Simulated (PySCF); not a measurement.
# C3H5Br: NMR shieldings, spin-spin couplings, relativistic core levels

Aim: compute the NMR shieldings, spin-spin couplings, relativistic core levels of C3H5Br (`C=CCBr`).

Computed with PySCF 2.14.0 and routines of our own; the level stands in each step. Atoms count from 0.

## Step 1: The system as given

9 atoms, charge 0, multiplicity 1; geometry from: GFN2-xTB.

## Step 2: Optimising the geometry at PBE0-D3(BJ)/def2-SVP

Job settings and geometry (Å):

```
{"job": {"xc": "PBE0", "basis": "def2-SVP", "d3": "d3bj", "grid": 1, "maxiter": 30, "shake": 0.01, "kind": "geom"}, "charge": 0, "multiplicity": 1}
C     -1.318000    -0.257400     0.438380
C     -0.248490     0.465670     0.206750
C      0.889280    -0.040200    -0.584580
Br     2.529270    -0.225000     0.580930
H     -2.158580     0.158710     0.999510
H     -1.468950    -1.224920     0.044300
H     -0.116740     1.462610     0.618790
H      1.230170     0.663120    -1.362390
H      0.719840    -1.019750    -0.975430
```

The run is started by

```
$ OMP_NUM_THREADS=1 python heavy_run.py task.json out
```

The driver reads the jobs from task.json and runs them one after another.

Output:

```text
step   0  E = -2690.61941104  max force = 0.027952
step   1  E = -2690.62275145  max force = 0.006506
step   2  E = -2690.62300241  max force = 0.001412
step   3  E = -2690.62301728  max force = 0.002646
step   4  E = -2690.62309030  max force = 0.000801
step   5  E = -2690.62312143  max force = 0.000499
step   6  E = -2690.62315333  max force = 0.000614
step   7  E = -2690.62316004  max force = 0.000306
optimisation converged
```

It took 24 s on 1 thread of Arm Neoverse V2, shared host; peak memory 0.41 GiB.

Along the way:

```
step  energy from step 0 (eV)  largest force component (eV/Å)
   0                   0.0000                          1.4374
   1                  -0.0909                          0.3346
   2                  -0.0977                          0.0726
   3                  -0.0981                          0.1361
   4                  -0.1001                          0.0412
   5                  -0.1010                          0.0257
   6                  -0.1018                          0.0316
   7                  -0.1020                          0.0157
```

Distances of close pairs at the start and the end, largest changes first:

```
  bond  before (Å)  after (Å)  change (Å)
C2–Br3       2.020      1.961      -0.059
 C0–H5       1.056      1.095      +0.039
 C2–H8       1.068      1.097      +0.029
 C0–C1       1.312      1.334      +0.022
 C1–H6       1.087      1.096      +0.009
 C1–C2       1.475      1.484      +0.008
 C2–H7       1.103      1.098      -0.005
 C0–H4       1.093      1.093      -0.000
```

The next job starts from the end point, and lists it.

```
                         at the end point                 value
  point group (found at 0.08 Å tolerance)                    C1
rotational constants (GHz, main isotopes)  19.410, 1.962, 1.905
                        dipole moment (D)                  1.90
```

## Step 3: NMR shieldings: PBE/pcJ-1 Br:dyall-v2z, spin–orbit

Job settings and geometry (Å):

```
{"job": {"kind": "hnmr", "xc": "PBE", "basis": {"default": "pcJ-1", "Br": "dyall-v2z"}, "rel": "so"}, "charge": 0, "multiplicity": 1}
C     -1.268694    -0.321088     0.583355
C     -0.236813     0.451064     0.238837
C      0.856587     0.010809    -0.662448
Br     2.580583    -0.013899     0.271758
H     -2.064525     0.045893     1.236099
H     -1.355912    -1.351101     0.222438
H     -0.164760     1.475152     0.622540
H      1.007170     0.700556    -1.503387
H      0.698791    -1.005544    -1.045176
```

Level: PBE/pcJ-1 Br:dyall-v2z GIAO NMR shielding, X2C with spin-orbit coupling, screened-nuclear two-electron part, Gaussian nuclei, gas phase.

Output:

```text
spin-free SCF
coarse grid: 35232 points
cycle   1  E = -2723.1173583941  dE =  6.784e-02  |g| = 4.504e-01  |ddm| = 2.435e+00
cycle   2  E = -2723.0824833444  dE =  3.488e-02  |g| = 5.177e-01  |ddm| = 7.677e-01
cycle   3  E = -2723.1506612799  dE = -6.818e-02  |g| = 1.315e-01  |ddm| = 5.604e-01
cycle   4  E = -2723.1534822356  dE = -2.821e-03  |g| = 9.623e-02  |ddm| = 2.249e-01
cycle   5  E = -2723.1557767501  dE = -2.295e-03  |g| = 2.416e-02  |ddm| = 8.507e-02
cycle   6  E = -2723.1559005830  dE = -1.238e-04  |g| = 1.338e-02  |ddm| = 3.374e-02
cycle   7  E = -2723.1559356069  dE = -3.502e-05  |g| = 1.655e-03  |ddm| = 9.928e-03
cycle   8  E = -2723.1559361438  dE = -5.369e-07  |g| = 8.104e-04  |ddm| = 1.830e-03
final grid: 73560 points
cycle   9  E = -2723.1561523513  dE =  1.579e-07  |g| = 1.673e-03  |ddm| = 1.825e-03
cycle  10  E = -2723.1561511594  dE =  1.192e-06  |g| = 2.534e-03  |ddm| = 3.072e-03
cycle  11  E = -2723.1561527374  dE = -1.578e-06  |g| = 4.952e-04  |ddm| = 2.436e-03
cycle  12  E = -2723.1561527755  dE = -3.810e-08  |g| = 3.040e-04  |ddm| = 5.891e-04
cycle  13  E = -2723.1561527867  dE = -1.113e-08  |g| = 1.032e-04  |ddm| = 2.353e-04
cycle  14  E = -2723.1561527894  dE = -2.756e-09  |g| = 6.699e-06  |ddm| = 7.810e-05
converged SCF energy = -2723.1561527894
two-component SCF
cycle   1  E = -2723.0892411765  dE = -2.723e+03  |FDS-SDF| = 2.196e+01
cycle   2  E = -2723.2344468843  dE = -1.452e-01  |FDS-SDF| = 7.933e-03
cycle   3  E = -2723.2344466359  dE =  2.483e-07  |FDS-SDF| = 2.806e-03
cycle   4  E = -2723.2344463615  dE =  2.744e-07  |FDS-SDF| = 2.140e-03
cycle   5  E = -2723.2344471509  dE = -7.894e-07  |FDS-SDF| = 8.209e-04
cycle   6  E = -2723.2344472861  dE = -1.352e-07  |FDS-SDF| = 1.299e-04
cycle   7  E = -2723.2344472897  dE = -3.584e-09  |FDS-SDF| = 5.761e-05
converged, E = -2723.2344472897

Field gradients (au) and densities at the nuclei (bohr^-3)
atom        Vxx        Vyy        Vzz        centre      nuclear mean
  0 C     -0.0751    -0.1890     0.2641        126.204        126.202
  1 C     -0.0354    -0.2235     0.2589        126.198        126.196
  2 C     -0.1650    -0.2316     0.3966        126.120        126.118
  3 Br    -3.9427    -4.2934     8.2361      40852.286      40792.353
  4 H     -0.1409    -0.1577     0.2986          0.478          0.478
  5 H     -0.1375    -0.1571     0.2946          0.477          0.477
  6 H     -0.1339    -0.1548     0.2887          0.480          0.480
  7 H     -0.1365    -0.1438     0.2803          0.480          0.480
  8 H     -0.1350    -0.1457     0.2807          0.481          0.481
without picture change
  3 Br                           8.5121                     66307.069

Core orbital energies (eV)
atom   shell        mean    spread
  3 Br 1s       -13300.479   0.000
  3 Br 2s        -1729.722   0.000
  3 Br 3s         -236.390   0.000
  3 Br 4s          -19.672   0.000
  3 Br 2p1/2     -1557.176   0.000
  3 Br 2p3/2     -1510.163   0.086
  3 Br 3p1/2      -176.491   0.000
  3 Br 3p3/2      -169.683   0.265
  3 Br 3d3/2       -65.881   0.268
  3 Br 3d5/2       -64.820   0.362

Shielding tensors (ppm)
atom      isotropic    diamagn.    paramagn.     s11        s22        s33       span
  0 C        56.35      253.30     -196.95     -49.36      68.67     149.73     199.09
  1 C        35.58      252.45     -216.87     -83.83      43.28     147.27     231.10
  2 C       146.31      245.03      -98.72     123.11     151.53     164.28      41.17
  3 Br     2447.23     2986.26     -539.03    1927.25    2172.78    3241.65    1314.40
  4 H        25.99       29.21       -3.22      23.29      25.07      29.61       6.32
  5 H        25.80       30.16       -4.35      22.26      25.42      29.73       7.47
  6 H        25.02       29.72       -4.70      22.49      24.17      28.42       5.93
  7 H        27.27       28.60       -1.33      21.00      26.36      34.46      13.46
  8 H        27.69       29.23       -1.53      21.74      26.53      34.81      13.07
```

Run time: 32 s. Hardware: 1 thread of Arm Neoverse V2, shared host; peak memory 0.89 GiB.

From this job:

```
                       quantity       value
energy from spin-orbit coupling  -0.0783 Eh
```

The fields below are evaluated on a grid from the run's orbitals.

Frontier orbitals at PBE/dyall-v2z+pcJ-1, with the share of their density that lies nearest to each atom:

```
orbital  energy (eV)                          lies on
   HOMO        -6.25  Br3 80 %; C0, C1 about 7 % each
   LUMO        -1.70       Br3 26 %; C0 23 %; C1 17 %
```

ELF in a plane through or near 7 of the atoms.

Ten even steps from '0' (0.00) to '9' (1.00):
```
0000000000000000000000000000
0000000000000000000000000000
0000000000000000000000000000
0000000000000243100000000000
0000000000003999710000000000
0000022220005999910000000000
0001355431004999810135300000
0003566541103888511799940000
0014677544446423656999971000
0014666547558626924999971000
0003555346216757663789830000
0002333125787313677742100000
0000111017999403899960000000
0000000008999503999981000000
0000000007999301799970000000
0000000002575000267410000000
0000000000000000000000000000
0000000000000000000000000000
0000000000000000000000000000
0000000000000000000000000000
```
The map spans 10.0 Å across and 8.4 Å up, centred on the molecule. Atoms in the plane (x, y in Å): C0 (1.4, -0.1), C1 (0.3, 0.5), C2 (-1.0, -0.2), H4 (2.4, 0.4), H5 (1.5, -1.2), H6 (0.3, 1.6), H8 (-0.9, -1.3).

log10 of the density (e/Å³) in the same plane.

Ten even steps from ' ' (-4.0) to '@' (1.7):
```
                                                        
                                                        
                        ............                    
            ..........::::------::::..                  
      ....::::::::::::----========--::....              
    ..::::------------====++**++++==--::::::....        
  ....----==============++**##**++========----::..      
  ..::--====++++++++++++++**##****++++++++====--::..    
  ::::--==++++************##%%####**********++--::..    
  ::::====++++******######################**++--::..    
  ..::--==++++++****######****####@@%%##**++==--::..    
  ..::----====++++**####****++****####**++====::::      
    ..::----====++****##**++==++**####**++==--::..      
      ..::::----==++******++====++****++==--::..        
        ....::::--==++++====--====++++==--::::          
            ....::----------::----------::....          
                ....::::::......::::::....              
                                                        
                                                        
                                                        
```
The map spans 10.0 Å across and 8.4 Å up, centred on the molecule. Atoms in the plane (x, y in Å): C0 (1.4, -0.1), C1 (0.3, 0.5), C2 (-1.0, -0.2), H4 (2.4, 0.4), H5 (1.5, -1.2), H6 (0.3, 1.6), H8 (-0.9, -1.3).

On the surface of density 0.002 e/bohr³ the electrostatic potential runs from -0.73 V near Br3 to 1.03 V near H8.

## Step 4: Spin-spin couplings: PBE/pcJ-1 Br:dyall-v2z, spin–orbit

Settings changed since step 3:

```diff
@@ -1,2 +1,2 @@
-{"job": {"kind": "hnmr", "xc": "PBE", "basis": {"default": "pcJ-1", "Br": "dyall-v2z"}, "rel": "so"}, "charge": 0, "multiplicity": 1}
+{"job": {"kind": "hj", "xc": "PBE", "basis": {"default": "pcJ-1", "Br": "dyall-v2z"}, "rel": "so", "atoms": [3]}, "charge": 0, "multiplicity": 1}
 C     -1.268694    -0.321088     0.583355
```

With the program's defaults for keys left out, this is: PBE/pcJ-1 Br:dyall-v2z indirect spin-spin coupling, X2C with spin-orbit coupling, screened-nuclear two-electron part, Gaussian nuclei, gas phase.

Output:

```text
spin-free SCF
coarse grid: 35232 points
cycle   1  E = -2723.1173583941  dE =  6.784e-02  |g| = 4.504e-01  |ddm| = 2.435e+00
cycle   2  E = -2723.0824833444  dE =  3.488e-02  |g| = 5.177e-01  |ddm| = 7.677e-01
cycle   3  E = -2723.1506612799  dE = -6.818e-02  |g| = 1.315e-01  |ddm| = 5.604e-01
cycle   4  E = -2723.1534822356  dE = -2.821e-03  |g| = 9.623e-02  |ddm| = 2.249e-01
cycle   5  E = -2723.1557767501  dE = -2.295e-03  |g| = 2.416e-02  |ddm| = 8.507e-02
cycle   6  E = -2723.1559005830  dE = -1.238e-04  |g| = 1.338e-02  |ddm| = 3.374e-02
cycle   7  E = -2723.1559356069  dE = -3.502e-05  |g| = 1.655e-03  |ddm| = 9.928e-03
cycle   8  E = -2723.1559361438  dE = -5.369e-07  |g| = 8.104e-04  |ddm| = 1.830e-03
final grid: 73560 points
cycle   9  E = -2723.1561523513  dE =  1.579e-07  |g| = 1.673e-03  |ddm| = 1.825e-03
cycle  10  E = -2723.1561511594  dE =  1.192e-06  |g| = 2.534e-03  |ddm| = 3.072e-03
cycle  11  E = -2723.1561527374  dE = -1.578e-06  |g| = 4.952e-04  |ddm| = 2.436e-03
cycle  12  E = -2723.1561527755  dE = -3.810e-08  |g| = 3.040e-04  |ddm| = 5.891e-04
cycle  13  E = -2723.1561527867  dE = -1.113e-08  |g| = 1.032e-04  |ddm| = 2.353e-04
cycle  14  E = -2723.1561527894  dE = -2.756e-09  |g| = 6.699e-06  |ddm| = 7.810e-05
converged SCF energy = -2723.1561527894
two-component SCF
cycle   1  E = -2723.0892411765  dE = -2.723e+03  |FDS-SDF| = 2.196e+01
cycle   2  E = -2723.2344468843  dE = -1.452e-01  |FDS-SDF| = 7.933e-03
cycle   3  E = -2723.2344466359  dE =  2.483e-07  |FDS-SDF| = 2.806e-03
cycle   4  E = -2723.2344463615  dE =  2.744e-07  |FDS-SDF| = 2.140e-03
cycle   5  E = -2723.2344471509  dE = -7.894e-07  |FDS-SDF| = 8.209e-04
cycle   6  E = -2723.2344472861  dE = -1.352e-07  |FDS-SDF| = 1.299e-04
cycle   7  E = -2723.2344472897  dE = -3.584e-09  |FDS-SDF| = 5.761e-05
converged, E = -2723.2344472897

Indirect spin-spin couplings
  i        j     bonds      J/Hz   K/1e19 T2/J   anisotropy/Hz
  3  79Br   0  13C    3        3.30        4.35        15.9
  3  79Br   1  13C    2       -1.36       -1.79        36.5
  3  79Br   2  13C    1      -64.29      -84.65        27.1
  3  79Br   4   1H    4       -1.86       -0.62         5.0
  3  79Br   5   1H    4       -4.30       -1.43        -7.7
  3  79Br   6   1H    3        4.63        1.53         8.4
  3  79Br   7   1H    2       23.20        7.68        30.6
  3  79Br   8   1H    2       22.36        7.41        29.8
```

It took 22 s on 1 thread of Arm Neoverse V2, shared host; peak memory 0.76 GiB.

Key values:

```
                       quantity       value
energy from spin-orbit coupling  -0.0783 Eh
```

## Step 5: Relativistic core levels: PBE/pcJ-1 Br:dyall-v2z, spin–orbit

Settings changed since step 4:

```diff
@@ -1,2 +1,2 @@
-{"job": {"kind": "hj", "xc": "PBE", "basis": {"default": "pcJ-1", "Br": "dyall-v2z"}, "rel": "so", "atoms": [3]}, "charge": 0, "multiplicity": 1}
+{"job": {"kind": "hxps", "xc": "PBE", "basis": {"default": "pcJ-1", "Br": "dyall-v2z"}, "rel": "so", "holes": [[3, "3d"]]}, "charge": 0, "multiplicity": 1}
 C     -1.268694    -0.321088     0.583355
```

Method: PBE/pcJ-1 Br:dyall-v2z core ionisation, delta-SCF with one localised hole, X2C with spin-orbit coupling, screened-nuclear two-electron part, Gaussian nuclei, gas phase.

Output:

```text
spin-free SCF
coarse grid: 35232 points
cycle   1  E = -2723.1173583941  dE =  6.784e-02  |g| = 4.504e-01  |ddm| = 2.435e+00
cycle   2  E = -2723.0824833444  dE =  3.488e-02  |g| = 5.177e-01  |ddm| = 7.677e-01
cycle   3  E = -2723.1506612799  dE = -6.818e-02  |g| = 1.315e-01  |ddm| = 5.604e-01
cycle   4  E = -2723.1534822356  dE = -2.821e-03  |g| = 9.623e-02  |ddm| = 2.249e-01
cycle   5  E = -2723.1557767501  dE = -2.295e-03  |g| = 2.416e-02  |ddm| = 8.507e-02
cycle   6  E = -2723.1559005830  dE = -1.238e-04  |g| = 1.338e-02  |ddm| = 3.374e-02
cycle   7  E = -2723.1559356069  dE = -3.502e-05  |g| = 1.655e-03  |ddm| = 9.928e-03
cycle   8  E = -2723.1559361438  dE = -5.369e-07  |g| = 8.104e-04  |ddm| = 1.830e-03
final grid: 73560 points
cycle   9  E = -2723.1561523513  dE =  1.579e-07  |g| = 1.673e-03  |ddm| = 1.825e-03
cycle  10  E = -2723.1561511594  dE =  1.192e-06  |g| = 2.534e-03  |ddm| = 3.072e-03
cycle  11  E = -2723.1561527374  dE = -1.578e-06  |g| = 4.952e-04  |ddm| = 2.436e-03
cycle  12  E = -2723.1561527755  dE = -3.810e-08  |g| = 3.040e-04  |ddm| = 5.891e-04
cycle  13  E = -2723.1561527867  dE = -1.113e-08  |g| = 1.032e-04  |ddm| = 2.353e-04
cycle  14  E = -2723.1561527894  dE = -2.756e-09  |g| = 6.699e-06  |ddm| = 7.810e-05
converged SCF energy = -2723.1561527894
two-component SCF
cycle   1  E = -2723.0892411765  dE = -2.723e+03  |FDS-SDF| = 2.196e+01
cycle   2  E = -2723.2344468843  dE = -1.452e-01  |FDS-SDF| = 7.933e-03
cycle   3  E = -2723.2344466359  dE =  2.483e-07  |FDS-SDF| = 2.806e-03
cycle   4  E = -2723.2344463615  dE =  2.744e-07  |FDS-SDF| = 2.140e-03
cycle   5  E = -2723.2344471509  dE = -7.894e-07  |FDS-SDF| = 8.209e-04
cycle   6  E = -2723.2344472861  dE = -1.352e-07  |FDS-SDF| = 1.299e-04
cycle   7  E = -2723.2344472897  dE = -3.584e-09  |FDS-SDF| = 5.761e-05
converged, E = -2723.2344472897

Field gradients (au) and densities at the nuclei (bohr^-3)
atom        Vxx        Vyy        Vzz        centre      nuclear mean
  0 C     -0.0751    -0.1890     0.2641        126.204        126.202
  1 C     -0.0354    -0.2235     0.2589        126.198        126.196
  2 C     -0.1650    -0.2316     0.3966        126.120        126.118
  3 Br    -3.9427    -4.2934     8.2361      40852.286      40792.353
  4 H     -0.1409    -0.1577     0.2986          0.478          0.478
  5 H     -0.1375    -0.1571     0.2946          0.477          0.477
  6 H     -0.1339    -0.1548     0.2887          0.480          0.480
  7 H     -0.1365    -0.1438     0.2803          0.480          0.480
  8 H     -0.1350    -0.1457     0.2807          0.481          0.481
without picture change
  3 Br                           8.5121                     66307.069

Core orbital energies (eV)
atom   shell        mean    spread
  3 Br 1s       -13300.479   0.000
  3 Br 2s        -1729.722   0.000
  3 Br 3s         -236.390   0.000
  3 Br 4s          -19.672   0.000
  3 Br 2p1/2     -1557.176   0.000
  3 Br 2p3/2     -1510.163   0.086
  3 Br 3p1/2      -176.491   0.000
  3 Br 3p3/2      -169.683   0.265
  3 Br 3d3/2       -65.881   0.268
  3 Br 3d5/2       -64.820   0.362

hole in 3d5/2 of atom 3
cycle   1  E = -2720.0924536994  dE = -2.720e+03  |FDS-SDF| = 2.212e+00
cycle   2  E = -2719.5796418584  dE =  5.128e-01  |FDS-SDF| = 2.950e+00
cycle   3  E = -2720.3242113073  dE = -7.446e-01  |FDS-SDF| = 7.106e-01
cycle   4  E = -2720.4411293627  dE = -1.169e-01  |FDS-SDF| = 2.711e-01
cycle   5  E = -2720.4484373825  dE = -7.308e-03  |FDS-SDF| = 2.173e-01
cycle   6  E = -2720.4607646323  dE = -1.233e-02  |FDS-SDF| = 1.680e-02
cycle   7  E = -2720.4608204119  dE = -5.578e-05  |FDS-SDF| = 1.092e-02
cycle   8  E = -2720.4608556701  dE = -3.526e-05  |FDS-SDF| = 2.810e-03
cycle   9  E = -2720.4608577382  dE = -2.068e-06  |FDS-SDF| = 3.596e-04
cycle  10  E = -2720.4608577734  dE = -3.521e-08  |FDS-SDF| = 5.241e-05
converged, E = -2720.4608577734

Core binding energies (eV)
atom   line    delta-SCF   -orbital   splitting
  3 Br 3d5/2      75.482      64.82     1.061
```

Run time: 22 s. Hardware: 1 thread of Arm Neoverse V2, shared host; peak memory 0.76 GiB.

In short:

```
                       quantity       value
energy from spin-orbit coupling  -0.0783 Eh
```

## Step 6: NMR shieldings: PBE/pcJ-1 Br:dyall-v2z, non-relativistic

Settings changed since step 5:

```diff
@@ -1,2 +1,2 @@
-{"job": {"kind": "hxps", "xc": "PBE", "basis": {"default": "pcJ-1", "Br": "dyall-v2z"}, "rel": "so", "holes": [[3, "3d"]]}, "charge": 0, "multiplicity": 1}
+{"job": {"kind": "hnmr", "xc": "PBE", "basis": {"default": "pcJ-1", "Br": "dyall-v2z"}, "rel": "nr"}, "charge": 0, "multiplicity": 1}
 C     -1.268694    -0.321088     0.583355
```

Level: PBE/pcJ-1 Br:dyall-v2z GIAO NMR shielding, non-relativistic, Gaussian nuclei, gas phase.

Output:

```text
non-relativistic SCF
coarse grid: 35232 points
cycle   1  E = -2690.8585231661  dE = -2.120e+01  |g| = 2.619e+00  |ddm| = 2.509e+00
cycle   2  E = -2690.7998154682  dE =  5.871e-02  |g| = 1.287e+00  |ddm| = 8.649e-01
cycle   3  E = -2690.8147216821  dE = -1.491e-02  |g| = 8.551e-01  |ddm| = 1.160e+00
cycle   4  E = -2690.9138961948  dE = -9.917e-02  |g| = 2.497e-01  |ddm| = 8.655e-01
cycle   5  E = -2690.9310584907  dE = -1.716e-02  |g| = 7.932e-02  |ddm| = 2.847e-01
cycle   6  E = -2690.9323306567  dE = -1.272e-03  |g| = 3.622e-02  |ddm| = 8.240e-02
cycle   7  E = -2690.9326503176  dE = -3.197e-04  |g| = 1.295e-02  |ddm| = 3.774e-02
cycle   8  E = -2690.9326935883  dE = -4.327e-05  |g| = 9.391e-04  |ddm| = 1.131e-02
cycle   9  E = -2690.9326937180  dE = -1.297e-07  |g| = 3.576e-04  |ddm| = 9.737e-04
final grid: 73560 points
cycle  10  E = -2690.9327082654  dE = -3.112e-08  |g| = 4.685e-04  |ddm| = 1.361e-03
cycle  11  E = -2690.9327082480  dE =  1.747e-08  |g| = 6.568e-04  |ddm| = 7.920e-04
cycle  12  E = -2690.9327082942  dE = -4.618e-08  |g| = 5.730e-05  |ddm| = 4.074e-04
cycle  13  E = -2690.9327082947  dE = -5.884e-10  |g| = 2.873e-05  |ddm| = 6.143e-05
converged SCF energy = -2690.9327082947
check of the scalar solution
cycle   1  E = -2690.9327082948  dE = -2.691e+03  |FDS-SDF| = 2.873e-05
cycle   2  E = -2690.9327082935  dE =  1.294e-09  |FDS-SDF| = 7.392e-05
converged, E = -2690.9327082935

Field gradients (au) and densities at the nuclei (bohr^-3)
atom        Vxx        Vyy        Vzz        centre      nuclear mean
  0 C     -0.0753    -0.1891     0.2644        125.624        125.621
  1 C     -0.0341    -0.2237     0.2578        125.617        125.615
  2 C     -0.1664    -0.2324     0.3988        125.539        125.536
  3 Br    -3.7091    -4.0396     7.7486      29281.237      29257.398
  4 H     -0.1410    -0.1577     0.2987          0.478          0.478
  5 H     -0.1375    -0.1572     0.2947          0.477          0.477
  6 H     -0.1339    -0.1549     0.2888          0.479          0.479
  7 H     -0.1363    -0.1439     0.2802          0.480          0.480
  8 H     -0.1348    -0.1458     0.2806          0.481          0.481

Core orbital energies (eV)
atom   shell        mean    spread
  3 Br 1s       -13086.093   0.000
  3 Br 2s        -1680.032   0.000
  3 Br 3s         -228.186   0.000
  3 Br 4s          -19.064   0.000
  3 Br 2p        -1514.244   0.129
  3 Br 3p         -170.207   0.406
  3 Br 3d          -66.888   0.399

Shielding tensors (ppm)
atom      isotropic    diamagn.    paramagn.     s11        s22        s33       span
  0 C        55.07      254.16     -199.09     -51.36      67.46     149.10     200.46
  1 C        33.78      253.30     -219.52     -85.57      41.40     145.50     231.08
  2 C       133.45      245.61     -112.16     105.21     142.73     152.43      47.21
  3 Br     2136.37     3122.16     -985.79    1581.64    1823.42    3004.05    1422.41
  4 H        25.95       29.21       -3.26      23.25      25.04      29.55       6.31
  5 H        25.80       30.14       -4.35      22.26      25.39      29.74       7.48
  6 H        25.13       29.71       -4.58      22.45      24.43      28.53       6.08
  7 H        27.31       28.54       -1.23      21.09      26.37      34.47      13.38
  8 H        27.72       29.16       -1.44      21.87      26.49      34.80      12.93
```

Run time: 8.9 s. Hardware: 1 thread of Arm Neoverse V2, shared host; peak memory 0.8 GiB.

(Part 1 of 2 ends here.)
